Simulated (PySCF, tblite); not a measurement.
# C7H12: a rotation path, then NMR shifts on frames

Aim: move C7H12 (`C1CC1CC1CC1`) away from its starting geometry and see how NMR shifts follow the geometry.

Programs: tblite 0.8.0 and PySCF 2.14.0, with density-fitted response routines of our own. Each step states its level of theory. These are calculated values for one molecule in the gas phase, unless marked as measured. Atoms are numbered from 0 throughout.

## (1) The molecule as given

19 atoms, charge 0, multiplicity 1; geometry from: GFN2-xTB.

Bonds of the start (Å): C0–C1 1.50, C1–C2 1.50, C2–C3 1.51, C3–C4 1.51, C4–C5 1.50, C5–C6 1.50, C2–C0 1.50, C6–C4 1.50, C0–H7 1.08, C0–H8 1.08, C1–H9 1.08, C1–H10 1.08, C2–H11 1.08, C3–H12 1.09, C3–H13 1.09, C4–H14 1.08, C5–H15 1.08, C5–H16 1.08, C6–H17 1.08, C6–H18 1.08.

## (2) A band between two rotamers with GFN2-xTB

What the job is given:

```
{"job": {"kind": "neb", "xc": "GFN2-xTB", "basis": "xTB", "atoms": [2, 3, 4, 6], "turn": 120}, "charge": 0, "multiplicity": 1}
C     -2.571790     0.461380     0.009009
C     -2.120834    -0.720694    -0.794929
C     -1.159685     0.386566    -0.485804
C     -0.023718     0.152492     0.484763
C      1.172214    -0.457086    -0.211678
C      2.548142    -0.274650     0.352517
C      2.157347     0.428356    -0.912365
H     -2.747221     0.317532     1.064472
H     -3.245065     1.169935    -0.449096
H     -2.485861    -0.824830    -1.805338
H     -1.994063    -1.662126    -0.281525
H     -0.891852     1.042012    -1.306205
H      0.267413     1.102749     0.940223
H     -0.359557    -0.512446     1.284930
H      0.954893    -1.410067    -0.679701
H      3.246917    -1.095096     0.291601
H      2.654143     0.317566     1.249087
H      2.000895     1.495791    -0.868705
H      2.587877     0.091865    -1.843225
```

With the program's defaults for keys left out, this is: GFN2-xTB climbing-image nudged elastic band, gas phase.

Launch:

```
> OMP_NUM_THREADS=1 python probes_run.py task.json out
```

This one command runs all jobs of the session in turn.

The log of the run:

```text
image   E - E0 / eV
  0       0.0000
  1       0.0152
  2       0.0445
  3       0.0727
  4       0.0839
  5       0.0717
  6       0.0444
  7       0.0189
  8       0.0103
```

The final band, with the dihedral C2–C3–C4–C6:

| image | dihedral (°) | energy (eV) | energy (kcal/mol) |
| --- | --- | --- | --- |
| 0 | 85 | 0.000 | 0.0 |
| 1 | 101 | 0.015 | 0.4 |
| 2 | 117 | 0.044 | 1.0 |
| 3 | 131 | 0.073 | 1.7 |
| 4 | 146 | 0.084 | 1.9 |
| 5 | 161 | 0.072 | 1.7 |
| 6 | 176 | 0.044 | 1.0 |
| 7 | 191 | 0.019 | 0.4 |
| 8 | 205 | 0.010 | 0.2 |

## (3) Shielding tensors: image 0, PBE0/pcSseg-1

What the job is given:

```
{"job": {"kind": "nmr", "xc": "PBE0", "basis": "pcSseg-1", "pop": false}, "charge": 0, "multiplicity": 1}
C     -2.571800     0.461400     0.009000
C     -2.120800    -0.720700    -0.794900
C     -1.159700     0.386600    -0.485800
C     -0.023700     0.152500     0.484800
C      1.172200    -0.457100    -0.211700
C      2.548100    -0.274600     0.352500
C      2.157300     0.428400    -0.912400
H     -2.747200     0.317500     1.064500
H     -3.245100     1.169900    -0.449100
H     -2.485900    -0.824800    -1.805300
H     -1.994100    -1.662100    -0.281500
H     -0.891900     1.042000    -1.306200
H      0.267400     1.102700     0.940200
H     -0.359600    -0.512400     1.284900
H      0.954900    -1.410100    -0.679700
H      3.246900    -1.095100     0.291600
H      2.654100     0.317600     1.249100
H      2.000900     1.495800    -0.868700
H      2.587900     0.091900    -1.843200
```

Method: GIAO PBE0/pcSseg-1 NMR shielding, non-relativistic, gas phase.

The log of the run:

```text
coarse grid: 15048 points
cycle   1  E = -273.4479061582  dE =  9.938e-01  |g| = 4.070e-01  |ddm| = 3.753e+00
cycle   2  E = -273.4419526428  dE =  5.954e-03  |g| = 4.546e-01  |ddm| = 7.852e-01
cycle   3  E = -273.4961802993  dE = -5.423e-02  |g| = 2.912e-02  |ddm| = 4.307e-01
cycle   4  E = -273.4962977195  dE = -1.174e-04  |g| = 1.669e-02  |ddm| = 3.878e-02
cycle   5  E = -273.4963568102  dE = -5.909e-05  |g| = 5.082e-03  |ddm| = 1.792e-02
cycle   6  E = -273.4963626816  dE = -5.871e-06  |g| = 8.627e-04  |ddm| = 4.652e-03
final grid: 142920 points
cycle   7  E = -273.5394577737  dE = -5.463e-05  |g| = 8.918e-03  |ddm| = 3.700e-02
cycle   8  E = -273.5394518266  dE =  5.947e-06  |g| = 1.028e-02  |ddm| = 1.698e-02
cycle   9  E = -273.5394789193  dE = -2.709e-05  |g| = 3.987e-04  |ddm| = 8.932e-03
cycle  10  E = -273.5394789440  dE = -2.477e-08  |g| = 2.375e-04  |ddm| = 5.944e-04
cycle  11  E = -273.5394789569  dE = -1.283e-08  |g| = 4.072e-05  |ddm| = 2.191e-04
cycle  12  E = -273.5394789572  dE = -3.351e-10  |g| = 1.361e-05  |ddm| = 4.362e-05
converged SCF energy = -273.5394789572

GIAO shielding tensors (ppm)
atom      isotropic    diamagn.    paramagn.     s11        s22        s33       span
  0 C      181.043     255.022     -73.978    152.327    176.148    214.655     62.328
  1 C      180.342     252.844     -72.503    148.282    176.958    215.786     67.504
  2 C      172.910     246.116     -73.206    143.026    160.449    215.254     72.228
  3 C      142.187     244.445    -102.257    126.125    136.260    164.178     38.053
  4 C      172.923     245.967     -73.044    142.881    160.639    215.250     72.369
  5 C      180.896     254.872     -73.975    152.130    176.085    214.474     62.344
  6 C      180.383     253.147     -72.764    148.251    176.965    215.934     67.683
  7 H       31.687      31.749      -0.062     25.601     29.164     40.295     14.694
  8 H       31.255      30.475       0.781     25.245     26.817     41.704     16.458
  9 H       31.216      30.825       0.391     25.701     26.527     41.420     15.719
 10 H       31.651      31.960      -0.309     26.481     28.711     39.759     13.278
 11 H       30.884      32.434      -1.550     23.456     30.252     38.944     15.489
 12 H       30.714      32.306      -1.592     24.886     32.077     35.179     10.293
 13 H       30.704      32.305      -1.601     24.905     32.032     35.176     10.271
 14 H       30.875      32.452      -1.577     23.472     30.185     38.970     15.498
 15 H       31.248      30.500       0.749     25.239     26.807     41.700     16.461
 16 H       31.677      31.738      -0.061     25.586     29.166     40.277     14.691
 17 H       31.660      32.005      -0.345     26.495     28.733     39.753     13.258
 18 H       31.214      30.893       0.322     25.708     26.520     41.416     15.708
```

Run time: 20 s. Hardware: 1 thread of Intel Xeon 6975P-C, shared host; peak memory 0.81 GiB.

Shifts follow as δ = σ(reference) − σ, with reference shieldings (ppm) from runs at the same level and on the same kind of geometry: 1H TMS 31.72, 13C TMS 186.9. The references are single molecules in the gas phase. Each atom is listed at this fixed geometry, with no averaging over motion; a spectrum would average atoms that exchange fast.

| atoms | environment | σ (ppm) | δ (ppm) |
| --- | --- | --- | --- |
| C3 | sp3 CH2 | 142.2 | 44.7 |
| C2 | three-membered-ring carbon | 172.9 | 14.0 |
| C4 | three-membered-ring carbon | 172.9 | 14.0 |
| C1 | three-membered-ring carbon | 180.3 | 6.6 |
| C6 | three-membered-ring carbon | 180.4 | 6.5 |
| C5 | three-membered-ring carbon | 180.9 | 6.0 |
| C0 | three-membered-ring carbon | 181.0 | 5.9 |
| H13 | hydrogen on an sp3 CH2 | 30.70 | 1.01 |
| H12 | hydrogen on an sp3 CH2 | 30.71 | 1.00 |
| H14 | hydrogen on a three-membered-ring carbon | 30.88 | 0.84 |
| H11 | hydrogen on a three-membered-ring carbon | 30.88 | 0.83 |
| H18 | hydrogen on a three-membered-ring carbon | 31.21 | 0.50 |
| H9 | hydrogen on a three-membered-ring carbon | 31.22 | 0.50 |
| H15 | hydrogen on a three-membered-ring carbon | 31.25 | 0.47 |
| H8 | hydrogen on a three-membered-ring carbon | 31.26 | 0.46 |
| H10 | hydrogen on a three-membered-ring carbon | 31.65 | 0.07 |
| H17 | hydrogen on a three-membered-ring carbon | 31.66 | 0.06 |
| H16 | hydrogen on a three-membered-ring carbon | 31.68 | 0.04 |
| H7 | hydrogen on a three-membered-ring carbon | 31.69 | 0.03 |

Ring of atoms C0, C1, C2: NICS(0) -43.9, NICS(1) -8.6, NICS(1)zz -22.3 ppm (means of both faces).

In rings of three or four atoms NICS is ruled by the nearby σ bonds, so it says little on aromaticity.

Ring of atoms C4, C5, C6: NICS(0) -43.9, NICS(1) -8.6, NICS(1)zz -22.4 ppm (means of both faces).

In rings of three or four atoms NICS is ruled by the nearby σ bonds, so it says little on aromaticity.

The fields below are evaluated on a grid from the run's orbitals.

Frontier orbitals at PBE0/pcSseg-1, with the share of their density that lies nearest to each atom:

| orbital | energy (eV) | lies on |
| --- | --- | --- |
| HOMO | -7.74 | 4 C atoms about 16 % each |
| LUMO | 1.72 | 4 H atoms about 12 % each; H8, H15 about 8 % each |

ELF in a plane through or near 5 of the atoms.

Ten even steps from '0' (0.00) to '9' (1.00):
```
0000000000000000000000000000
0000000000000000000000000000
0000000000000000000000000000
0000000441000000000000000000
0000018997100000001451000000
0000049999300000002783000000
0000029999421001102662000000
0000015886662014532220000000
0000014621884026663221100000
0000026874875245525556410000
0000025763246479467517620000
0000026762026337566235310000
0000049995028863116997200000
0000069996038972006999400000
0000059994016630004998300000
0000005760001100000574000000
0000000000000000000000000000
0000000000000000000000000000
0000000000000000000000000000
0000000000000000000000000000
```
The map spans 11.8 Å across and 8.5 Å up, centred on the molecule. Atoms in the plane (x, y in Å): C0 (2.6, -0.4), C2 (1.2, 0.1), C6 (-2.1, 0.7), H16 (-2.7, -1.4), H18 (-2.5, 1.7).

On the surface of density 0.002 e/bohr³ the electrostatic potential runs from -0.54 V near C1 to 0.58 V near H17.

## (4) Nuclear shieldings: image 2, PBE0/pcSseg-1

What the job is given:

```
{"job": {"kind": "nmr", "xc": "PBE0", "basis": "pcSseg-1", "pop": false}, "charge": 0, "multiplicity": 1}
C     -2.607900     0.415800     0.039200
C     -2.150500    -0.856600    -0.609000
C     -1.249800     0.341900    -0.589100
C     -0.016200     0.352200     0.282900
C      1.172200    -0.279300    -0.417000
C      2.442600    -0.498400     0.347300
C      2.385500     0.542800    -0.729100
H     -2.665700     0.441000     1.116800
H     -3.372100     1.000700    -0.449400
H     -2.606500    -1.145400    -1.543500
H     -1.904800    -1.693200     0.027900
H     -1.118200     0.865800    -1.528300
H      0.223000     1.385600     0.551500
H     -0.225100    -0.187600     1.210900
H      0.898100    -1.046200    -1.131200
H      3.009400    -1.397100     0.158900
H      2.471300    -0.174000     1.376500
H      2.380100     1.580700    -0.430900
H      2.924700     0.360300    -1.646400
```

Level: GIAO PBE0/pcSseg-1 NMR shielding, non-relativistic, gas phase.

The log of the run:

```text
coarse grid: 15048 points
cycle   1  E = -273.4456364623  dE =  9.921e-01  |g| = 4.062e-01  |ddm| = 3.751e+00
cycle   2  E = -273.4399185693  dE =  5.718e-03  |g| = 4.527e-01  |ddm| = 7.838e-01
cycle   3  E = -273.4937424400  dE = -5.382e-02  |g| = 2.748e-02  |ddm| = 4.285e-01
cycle   4  E = -273.4938510992  dE = -1.087e-04  |g| = 1.505e-02  |ddm| = 3.626e-02
cycle   5  E = -273.4938978052  dE = -4.671e-05  |g| = 5.102e-03  |ddm| = 1.651e-02
cycle   6  E = -273.4939037398  dE = -5.935e-06  |g| = 8.341e-04  |ddm| = 4.805e-03
final grid: 142920 points
cycle   7  E = -273.5368424647  dE = -5.355e-05  |g| = 9.189e-03  |ddm| = 4.118e-02
cycle   8  E = -273.5368358846  dE =  6.580e-06  |g| = 1.063e-02  |ddm| = 1.767e-02
cycle   9  E = -273.5368648078  dE = -2.892e-05  |g| = 3.635e-04  |ddm| = 9.311e-03
cycle  10  E = -273.5368648273  dE = -1.954e-08  |g| = 2.226e-04  |ddm| = 5.152e-04
cycle  11  E = -273.5368648387  dE = -1.134e-08  |g| = 3.799e-05  |ddm| = 2.137e-04
cycle  12  E = -273.5368648390  dE = -2.913e-10  |g| = 1.255e-05  |ddm| = 3.922e-05
converged SCF energy = -273.5368648390

GIAO shielding tensors (ppm)
atom      isotropic    diamagn.    paramagn.     s11        s22        s33       span
  0 C      180.527     254.887     -74.360    151.694    175.945    213.943     62.249
  1 C      179.961     252.441     -72.480    147.843    176.623    215.418     67.575
  2 C      172.226     246.088     -73.862    140.107    162.404    214.167     74.060
  3 C      142.015     244.845    -102.830    123.012    135.219    167.814     44.802
  4 C      174.457     245.380     -70.923    148.277    155.730    219.364     71.087
  5 C      180.808     253.504     -72.696    151.341    176.563    214.520     63.179
  6 C      175.529     254.064     -78.536    141.360    173.789    211.437     70.077
  7 H       31.712      31.774      -0.063     25.655     29.294     40.186     14.531
  8 H       31.241      30.304       0.937     25.276     26.767     41.682     16.406
  9 H       31.226      30.593       0.633     25.658     26.578     41.442     15.784
 10 H       31.594      31.911      -0.316     26.352     28.723     39.708     13.356
 11 H       30.811      31.970      -1.159     23.609     29.622     39.203     15.594
 12 H       30.257      32.198      -1.940     24.442     32.026     34.305      9.863
 13 H       30.856      32.927      -2.071     24.610     33.289     34.669     10.059
 14 H       30.996      32.619      -1.623     23.332     31.015     38.641     15.309
 15 H       31.268      30.624       0.644     25.442     26.864     41.500     16.058
 16 H       31.786      31.584       0.202     26.021     29.222     40.116     14.095
 17 H       31.621      31.858      -0.237     26.240     28.873     39.750     13.510
 18 H       31.065      30.744       0.321     25.358     26.624     41.213     15.855
```

It took 15 s on 1 thread of Intel Xeon 6975P-C, shared host; peak memory 0.84 GiB.

Key values: δ C3 44.9, C2 14.7, C4 12.5, C6 11.4, H12 1.46, H11 0.91 ppm.

[end of part 1 of 2]
